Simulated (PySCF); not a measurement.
# C3H8AsB: core binding energies at several levels of theory

Aim: compute the core binding energies of C3H8AsB (`C=CCB[AsH2]`) at several levels, and see how far they spread and what each costs.

The runs use PySCF 2.14.0, with density-fitted response routines of our own; the level of theory stands in each step. All values are computed, except where a source is named. Atoms are numbered from 0 throughout.

**1. The molecule as given**

13 atoms, charge 0, multiplicity 1; geometry from: PBE0-D3(BJ)/def2-SVP.

Bonds of the start (Å): C0–C1 1.34, C1–C2 1.50, C2–B3 1.57, B3–As4 2.02, C0–H5 1.09, C0–H6 1.10, C1–H7 1.10, C2–H8 1.10, C2–H9 1.10, B3–H10 1.21, As4–H11 1.52, As4–H12 1.52.

**2. X-ray photoelectron lines: SCAN, X2C**

What the job is given:

```
{"job": {"kind": "xps"}, "charge": 0, "multiplicity": 1}
C     -1.727017     0.765880    -0.470190
C     -1.338440     0.420985     0.764313
C      0.079905     0.475692     1.262975
B      0.500823    -0.918754     0.684008
As     1.582304    -1.101598    -1.011337
H     -2.767028     0.661441    -0.788923
H     -1.020249     1.175789    -1.199379
H     -2.078697    -0.011585     1.446857
H      0.630393     1.333751     0.851331
H      0.103777     0.512367     2.361856
H      0.029446    -1.925428     1.162555
H      2.356906    -2.336367    -0.585151
H      2.674409    -0.113432    -0.629329
```

Method: delta-SCF UKS SCAN, pcX-2 on the ionised atom, pcseg-1 elsewhere, spin-free X2C.

Started as:

```console
> OMP_NUM_THREADS=1 python probes_run.py task.json out
```

One launch serves the whole session: the jobs run in the order shown.

Standard output:

```text
ground state, core basis on atom 0 (C), 154 functions
  cycle   1  E = -2399.26813226  |g| = 4.19e-01
  cycle   2  E = -2399.23642886  |g| = 5.30e-01
  cycle   3  E = -2399.31712463  |g| = 5.67e-02
  cycle   4  E = -2399.31810890  |g| = 2.50e-02
  cycle   5  E = -2399.31826668  |g| = 8.96e-03
  cycle   6  E = -2399.31828206  |g| = 4.94e-03
  cycle   7  E = -2399.31829142  |g| = 1.24e-03
  cycle   8  E = -2399.31828943  |g| = 2.49e-04
  E(ground) = -2399.22589935 Eh
hole in C 1s of atom 0
  cycle   1  E = -2388.06700960  |g| = 1.51e+00
  cycle   2  E = -2386.48741268  |g| = 2.03e+00
  cycle   3  E = -2388.39651303  |g| = 6.18e-01
  cycle   4  E = -2388.58357730  |g| = 3.75e-01
  cycle   5  E = -2388.64693849  |g| = 1.43e-01
  cycle   6  E = -2388.65597856  |g| = 4.12e-02
  cycle   7  E = -2388.65701531  |g| = 1.68e-02
  cycle   8  E = -2388.65721368  |g| = 6.14e-03
  cycle   9  E = -2388.65724405  |g| = 2.66e-03
  cycle  10  E = -2388.65725231  |g| = 1.19e-03
  cycle  11  E = -2388.65725424  |g| = 4.88e-04
  E(ion) = -2388.56432068 Eh   <S^2> = 0.7861   hole on atom = 1.000   binding energy = 290.116 eV
ground state, core basis on atom 1 (C), 154 functions
  cycle   1  E = -2399.31895365  |g| = 6.22e-02
  cycle   2  E = -2399.31822155  |g| = 5.94e-02
  cycle   3  E = -2399.31873897  |g| = 3.98e-02
  cycle   4  E = -2399.31917018  |g| = 7.24e-03
  cycle   5  E = -2399.31918882  |g| = 8.11e-04
  cycle   6  E = -2399.31918841  |g| = 3.09e-04
  E(ground) = -2399.22691369 Eh
hole in C 1s of atom 1
  cycle   1  E = -2388.04870587  |g| = 1.51e+00
  cycle   2  E = -2385.93537136  |g| = 2.21e+00
  cycle   3  E = -2388.28822084  |g| = 6.90e-01
  cycle   4  E = -2388.55239180  |g| = 3.83e-01
  cycle   5  E = -2388.60066006  |g| = 2.35e-01
  cycle   6  E = -2388.63044826  |g| = 5.04e-02
  cycle   7  E = -2388.63201053  |g| = 1.97e-02
  cycle   8  E = -2388.63235626  |g| = 9.22e-03
  cycle   9  E = -2388.63248888  |g| = 6.17e-03
  cycle  10  E = -2388.63259028  |g| = 4.77e-03
  cycle  11  E = -2388.63268031  |g| = 3.35e-03
  cycle  12  E = -2388.63273723  |g| = 1.57e-03
  cycle  13  E = -2388.63274048  |g| = 7.51e-04
  cycle  14  E = -2388.63274149  |g| = 4.40e-04
  E(ion) = -2388.53964166 Eh   <S^2> = 0.8495   hole on atom = 1.000   binding energy = 290.815 eV
ground state, core basis on atom 2 (C), 154 functions
  cycle   1  E = -2399.31676341  |g| = 5.89e-02
  cycle   2  E = -2399.31658273  |g| = 3.33e-02
  cycle   3  E = -2399.31654339  |g| = 3.46e-02
  cycle   4  E = -2399.31684922  |g| = 9.07e-03
  cycle   5  E = -2399.31687276  |g| = 4.98e-04
  cycle   6  E = -2399.31687212  |g| = 1.68e-04
  E(ground) = -2399.22473334 Eh
hole in C 1s of atom 2
  cycle   1  E = -2388.07548615  |g| = 1.51e+00
  cycle   2  E = -2387.14557088  |g| = 1.93e+00
  cycle   3  E = -2388.50271086  |g| = 4.94e-01
  cycle   4  E = -2388.54638144  |g| = 3.97e-01
  cycle   5  E = -2388.64561260  |g| = 6.51e-02
  cycle   6  E = -2388.64724572  |g| = 2.74e-02
  cycle   7  E = -2388.64762011  |g| = 9.68e-03
  cycle   8  E = -2388.64768370  |g| = 4.42e-03
  cycle   9  E = -2388.64770130  |g| = 1.54e-03
  cycle  10  E = -2388.64770194  |g| = 9.11e-04
  cycle  11  E = -2388.64770374  |g| = 6.05e-04
  cycle  12  E = -2388.64770646  |g| = 4.35e-04
  E(ion) = -2388.55433672 Eh   <S^2> = 0.7680   hole on atom = 1.000   binding energy = 290.356 eV
ground state, core basis on atom 3 (B), 154 functions
  cycle   1  E = -2399.30859580  |g| = 4.99e-02
  cycle   2  E = -2399.30818645  |g| = 4.25e-02
  cycle   3  E = -2399.30858531  |g| = 2.55e-02
  cycle   4  E = -2399.30878374  |g| = 9.51e-03
  cycle   5  E = -2399.30881301  |g| = 7.75e-04
  cycle   6  E = -2399.30881315  |g| = 2.44e-04
  E(ground) = -2399.21814481 Eh
hole in B 1s of atom 3
  cycle   1  E = -2391.68182069  |g| = 1.17e+00
  cycle   2  E = -2389.64317021  |g| = 2.08e+00
  cycle   3  E = -2391.93716391  |g| = 5.24e-01
  cycle   4  E = -2391.97675925  |g| = 4.43e-01
  cycle   5  E = -2392.10382751  |g| = 1.43e-01
  cycle   6  E = -2392.11836615  |g| = 8.52e-02
  cycle   7  E = -2392.12435672  |g| = 1.97e-02
  cycle   8  E = -2392.12467226  |g| = 1.06e-02
  cycle   9  E = -2392.12479011  |g| = 8.22e-03
  cycle  10  E = -2392.12487765  |g| = 6.20e-03
  cycle  11  E = -2392.12495189  |g| = 3.77e-03
  cycle  12  E = -2392.12498513  |g| = 1.95e-03
  cycle  13  E = -2392.12500122  |g| = 1.44e-03
  cycle  14  E = -2392.12500783  |g| = 6.89e-04
  cycle  15  E = -2392.12500997  |g| = 5.00e-04
  cycle  16  E = -2392.12500984  |g| = 3.66e-04
  E(ion) = -2392.03427234 Eh   <S^2> = 0.9153   hole on atom = 1.000   binding energy = 195.483 eV
```

Wall time 33 s (1 thread of Arm Neoverse V1, shared host); peak memory 0.53 GiB.

The holes in one table. −ε is the ground-state orbital energy:

| hole | stands for | environment | ΔSCF (eV) | −ε (eV) | ⟨S²⟩ |
| --- | --- | --- | --- | --- | --- |
| C1s on C0 | C0 | terminal =CH2 carbon | 290.12 | 273.8 | 0.786 |
| C1s on C1 | C1 | alkene CH | 290.82 | 274.3 | 0.849 |
| C1s on C2 | C2 | allylic sp3 CH2 bonded to B | 290.36 | 273.5 | 0.768 |
| B1s on B3 | B3 | boron bonded to C, As, H | 195.48 (doubtful) | 180.6 | 0.915 |

Doubtful: the ion did not converge, its hole moved, or its ⟨S²⟩ is well above 0.75.

**3. Core holes by ΔSCF: B3LYP, X2C**

Settings changed since step 2:

```diff
@@ -1,2 +1,2 @@
-{"job": {"kind": "xps"}, "charge": 0, "multiplicity": 1}
+{"job": {"kind": "xps", "xc": "B3LYP"}, "charge": 0, "multiplicity": 1}
 C     -1.727017     0.765880    -0.470190
```

Method: delta-SCF UKS B3LYP, pcX-2 on the ionised atom, pcseg-1 elsewhere, spin-free X2C.

Standard output:

```text
ground state, core basis on atom 0 (C), 154 functions
  cycle   1  E = -2399.15112872  |g| = 3.50e-01
  cycle   2  E = -2399.14353713  |g| = 3.95e-01
  cycle   3  E = -2399.18672875  |g| = 3.85e-02
  cycle   4  E = -2399.18708371  |g| = 2.15e-02
  cycle   5  E = -2399.18719375  |g| = 9.36e-03
  cycle   6  E = -2399.18721711  |g| = 1.78e-03
  cycle   7  E = -2399.18721724  |g| = 4.47e-04
  E(ground) = -2399.18955178 Eh
hole in C 1s of atom 0
  cycle   1  E = -2387.93872855  |g| = 1.51e+00
  cycle   2  E = -2386.58944454  |g| = 2.00e+00
  cycle   3  E = -2388.33984879  |g| = 5.19e-01
  cycle   4  E = -2388.46926798  |g| = 3.09e-01
  cycle   5  E = -2388.51514377  |g| = 9.65e-02
  cycle   6  E = -2388.51933384  |g| = 2.04e-02
  cycle   7  E = -2388.51959011  |g| = 8.02e-03
  cycle   8  E = -2388.51963394  |g| = 2.95e-03
  cycle   9  E = -2388.51964607  |g| = 1.18e-03
  cycle  10  E = -2388.51964899  |g| = 5.23e-04
  cycle  11  E = -2388.51964859  |g| = 2.07e-04
  E(ion) = -2388.52199500 Eh   <S^2> = 0.7689   hole on atom = 1.000   binding energy = 290.279 eV
ground state, core basis on atom 1 (C), 154 functions
  cycle   1  E = -2399.18765752  |g| = 4.38e-02
  cycle   2  E = -2399.18751730  |g| = 2.95e-02
  cycle   3  E = -2399.18758859  |g| = 2.39e-02
  cycle   4  E = -2399.18773363  |g| = 3.60e-03
  cycle   5  E = -2399.18773665  |g| = 2.36e-04
  E(ground) = -2399.19018208 Eh
hole in C 1s of atom 1
  cycle   1  E = -2387.92219456  |g| = 1.52e+00
  cycle   2  E = -2385.94554799  |g| = 2.16e+00
  cycle   3  E = -2388.23734897  |g| = 6.07e-01
  cycle   4  E = -2388.44897284  |g| = 3.11e-01
  cycle   5  E = -2388.48317705  |g| = 1.55e-01
  cycle   6  E = -2388.49519520  |g| = 3.06e-02
  cycle   7  E = -2388.49575306  |g| = 9.55e-03
  cycle   8  E = -2388.49584474  |g| = 3.70e-03
  cycle   9  E = -2388.49587259  |g| = 2.32e-03
  cycle  10  E = -2388.49589417  |g| = 1.18e-03
  cycle  11  E = -2388.49590015  |g| = 5.46e-04
  cycle  12  E = -2388.49590018  |g| = 1.77e-04
  E(ion) = -2388.49833291 Eh   <S^2> = 0.7807   hole on atom = 1.000   binding energy = 290.940 eV
ground state, core basis on atom 2 (C), 154 functions
  cycle   1  E = -2399.18533634  |g| = 4.20e-02
  cycle   2  E = -2399.18532219  |g| = 1.47e-02
  cycle   3  E = -2399.18533051  |g| = 1.31e-02
  cycle   4  E = -2399.18537128  |g| = 7.85e-04
  cycle   5  E = -2399.18537338  |g| = 1.83e-04
  E(ground) = -2399.18798958 Eh
hole in C 1s of atom 2
  cycle   1  E = -2387.94848083  |g| = 1.52e+00
  cycle   2  E = -2387.28651574  |g| = 1.81e+00
  cycle   3  E = -2388.44239778  |g| = 3.63e-01
  cycle   4  E = -2388.47104473  |g| = 2.66e-01
  cycle   5  E = -2388.51185697  |g| = 3.75e-02
  cycle   6  E = -2388.51241991  |g| = 1.39e-02
  cycle   7  E = -2388.51253432  |g| = 2.49e-03
  cycle   8  E = -2388.51253934  |g| = 1.25e-03
  cycle   9  E = -2388.51254083  |g| = 4.97e-04
  E(ion) = -2388.51513500 Eh   <S^2> = 0.7593   hole on atom = 1.000   binding energy = 290.423 eV
ground state, core basis on atom 3 (B), 154 functions
  cycle   1  E = -2399.17951579  |g| = 3.24e-02
  cycle   2  E = -2399.17950665  |g| = 1.16e-02
  cycle   3  E = -2399.17951722  |g| = 1.02e-02
  cycle   4  E = -2399.17954698  |g| = 1.05e-03
  cycle   5  E = -2399.17954834  |g| = 2.66e-04
  E(ground) = -2399.18182699 Eh
hole in B 1s of atom 3
  cycle   1  E = -2391.53827389  |g| = 1.17e+00
  cycle   2  E = -2389.80623183  |g| = 2.00e+00
  cycle   3  E = -2391.84080740  |g| = 4.65e-01
  cycle   4  E = -2391.92729776  |g| = 2.92e-01
  cycle   5  E = -2391.97799429  |g| = 8.35e-02
  cycle   6  E = -2391.98257653  |g| = 2.56e-02
  cycle   7  E = -2391.98306686  |g| = 7.51e-03
  cycle   8  E = -2391.98311929  |g| = 3.33e-03
  cycle   9  E = -2391.98314079  |g| = 2.29e-03
  cycle  10  E = -2391.98316013  |g| = 1.29e-03
  cycle  11  E = -2391.98316768  |g| = 7.19e-04
  cycle  12  E = -2391.98316769  |g| = 3.70e-04
  E(ion) = -2391.98545621 Eh   <S^2> = 0.7932   hole on atom = 1.000   binding energy = 195.823 eV
```

Wall time 44 s (1 thread of Arm Neoverse V1, shared host); peak memory 0.62 GiB.

The holes in one table. −ε is the ground-state orbital energy:

| hole | stands for | environment | ΔSCF (eV) | −ε (eV) | ⟨S²⟩ |
| --- | --- | --- | --- | --- | --- |
| C1s on C0 | C0 | terminal =CH2 carbon | 290.28 | 277.2 | 0.769 |
| C1s on C1 | C1 | alkene CH | 290.94 | 277.6 | 0.781 |
| C1s on C2 | C2 | allylic sp3 CH2 bonded to B | 290.42 | 276.9 | 0.759 |
| B1s on B3 | B3 | boron bonded to C, As, H | 195.82 | 184.2 | 0.793 |

**4. Core-electron binding energies: PBE0, X2C**

Settings changed since step 3:

```diff
@@ -1,2 +1,2 @@
-{"job": {"kind": "xps", "xc": "B3LYP"}, "charge": 0, "multiplicity": 1}
+{"job": {"kind": "xps", "xc": "PBE0"}, "charge": 0, "multiplicity": 1}
 C     -1.727017     0.765880    -0.470190
```

Method: delta-SCF UKS PBE0, pcX-2 on the ionised atom, pcseg-1 elsewhere, spin-free X2C.

Standard output:

```text
ground state, core basis on atom 0 (C), 154 functions
  cycle   1  E = -2398.64022436  |g| = 3.05e-01
  cycle   2  E = -2398.64122127  |g| = 3.12e-01
  cycle   3  E = -2398.66789443  |g| = 3.34e-02
  cycle   4  E = -2398.66812922  |g| = 2.01e-02
  cycle   5  E = -2398.66822940  |g| = 7.41e-03
  cycle   6  E = -2398.66824183  |g| = 1.28e-03
  cycle   7  E = -2398.66824176  |g| = 3.06e-04
  E(ground) = -2398.67030030 Eh
hole in C 1s of atom 0
  cycle   1  E = -2387.44023916  |g| = 1.51e+00
  cycle   2  E = -2386.34823659  |g| = 1.88e+00
  cycle   3  E = -2387.87576169  |g| = 4.68e-01
  cycle   4  E = -2387.98423390  |g| = 2.60e-01
  cycle   5  E = -2388.01758776  |g| = 8.33e-02
  cycle   6  E = -2388.02076684  |g| = 1.56e-02
  cycle   7  E = -2388.02093126  |g| = 6.70e-03
  cycle   8  E = -2388.02097067  |g| = 2.88e-03
  cycle   9  E = -2388.02098392  |g| = 1.48e-03
  cycle  10  E = -2388.02098993  |g| = 6.90e-04
  cycle  11  E = -2388.02099097  |g| = 2.12e-04
  E(ion) = -2388.02307144 Eh   <S^2> = 0.7768   hole on atom = 1.000   binding energy = 289.726 eV
ground state, core basis on atom 1 (C), 154 functions
  cycle   1  E = -2398.66936543  |g| = 5.99e-02
  cycle   2  E = -2398.66921923  |g| = 3.04e-02
  cycle   3  E = -2398.66919260  |g| = 3.17e-02
  cycle   4  E = -2398.66945260  |g| = 1.92e-03
  cycle   5  E = -2398.66945498  |g| = 2.49e-04
  E(ground) = -2398.67160107 Eh
hole in C 1s of atom 1
  cycle   1  E = -2387.42312565  |g| = 1.52e+00
  cycle   2  E = -2385.59580213  |g| = 2.06e+00
  cycle   3  E = -2387.74410840  |g| = 6.01e-01
  cycle   4  E = -2387.96198819  |g| = 2.66e-01
  cycle   5  E = -2387.98594766  |g| = 1.41e-01
  cycle   6  E = -2387.99587707  |g| = 2.53e-02
  cycle   7  E = -2387.99628635  |g| = 9.11e-03
  cycle   8  E = -2387.99639516  |g| = 4.34e-03
  cycle   9  E = -2387.99645675  |g| = 3.02e-03
  cycle  10  E = -2387.99650230  |g| = 1.57e-03
  cycle  11  E = -2387.99651349  |g| = 5.92e-04
  cycle  12  E = -2387.99651264  |g| = 1.89e-04
  E(ion) = -2387.99864883 Eh   <S^2> = 0.7984   hole on atom = 1.000   binding energy = 290.426 eV
ground state, core basis on atom 2 (C), 154 functions
  cycle   1  E = -2398.66704123  |g| = 5.84e-02
  cycle   2  E = -2398.66702596  |g| = 1.58e-02
  cycle   3  E = -2398.66701960  |g| = 1.64e-02
  cycle   4  E = -2398.66708577  |g| = 1.87e-03
  cycle   5  E = -2398.66708619  |g| = 2.26e-04
  E(ground) = -2398.66937161 Eh
hole in C 1s of atom 2
  cycle   1  E = -2387.44962231  |g| = 1.52e+00
  cycle   2  E = -2386.94746481  |g| = 1.68e+00
  cycle   3  E = -2387.95253502  |g| = 3.40e-01
  cycle   4  E = -2387.98396592  |g| = 2.24e-01
  cycle   5  E = -2388.01236260  |g| = 3.19e-02
  cycle   6  E = -2388.01278747  |g| = 1.10e-02
  cycle   7  E = -2388.01285999  |g| = 2.27e-03
  cycle   8  E = -2388.01286614  |g| = 1.16e-03
  cycle   9  E = -2388.01286508  |g| = 5.12e-04
  cycle  10  E = -2388.01286618  |g| = 1.83e-04
  E(ion) = -2388.01512183 Eh   <S^2> = 0.7624   hole on atom = 1.000   binding energy = 289.917 eV
ground state, core basis on atom 3 (B), 154 functions
  cycle   1  E = -2398.66084259  |g| = 4.57e-02
  cycle   2  E = -2398.66083496  |g| = 1.40e-02
  cycle   3  E = -2398.66084099  |g| = 1.31e-02
  cycle   4  E = -2398.66088799  |g| = 2.22e-03
  cycle   5  E = -2398.66088983  |g| = 1.97e-04
  E(ground) = -2398.66288259 Eh
hole in B 1s of atom 3
  cycle   1  E = -2391.04199255  |g| = 1.17e+00
  cycle   2  E = -2389.59488179  |g| = 1.87e+00
  cycle   3  E = -2391.35335406  |g| = 4.45e-01
  cycle   4  E = -2391.44768377  |g| = 2.41e-01
  cycle   5  E = -2391.48131595  |g| = 7.40e-02
  cycle   6  E = -2391.48487172  |g| = 1.76e-02
  cycle   7  E = -2391.48517065  |g| = 6.96e-03
  cycle   8  E = -2391.48525925  |g| = 4.16e-03
  cycle   9  E = -2391.48532546  |g| = 3.31e-03
  cycle  10  E = -2391.48537279  |g| = 1.88e-03
  cycle  11  E = -2391.48538477  |g| = 9.68e-04
  cycle  12  E = -2391.48538646  |g| = 4.62e-04
  E(ion) = -2391.48739803 Eh   <S^2> = 0.8298   hole on atom = 1.000   binding energy = 195.255 eV
```

Run time: 38 s. Hardware: 1 thread of Arm Neoverse V1, shared host; peak memory 0.62 GiB.

The holes in one table. −ε is the ground-state orbital energy:

| hole | stands for | environment | ΔSCF (eV) | −ε (eV) | ⟨S²⟩ |
| --- | --- | --- | --- | --- | --- |
| C1s on C0 | C0 | terminal =CH2 carbon | 289.73 | 278.5 | 0.777 |
| C1s on C1 | C1 | alkene CH | 290.43 | 279.0 | 0.798 |
| C1s on C2 | C2 | allylic sp3 CH2 bonded to B | 289.92 | 278.3 | 0.762 |
| B1s on B3 | B3 | boron bonded to C, As, H | 195.25 | 185.2 | 0.830 |

(Continued in part 2 of 3.)
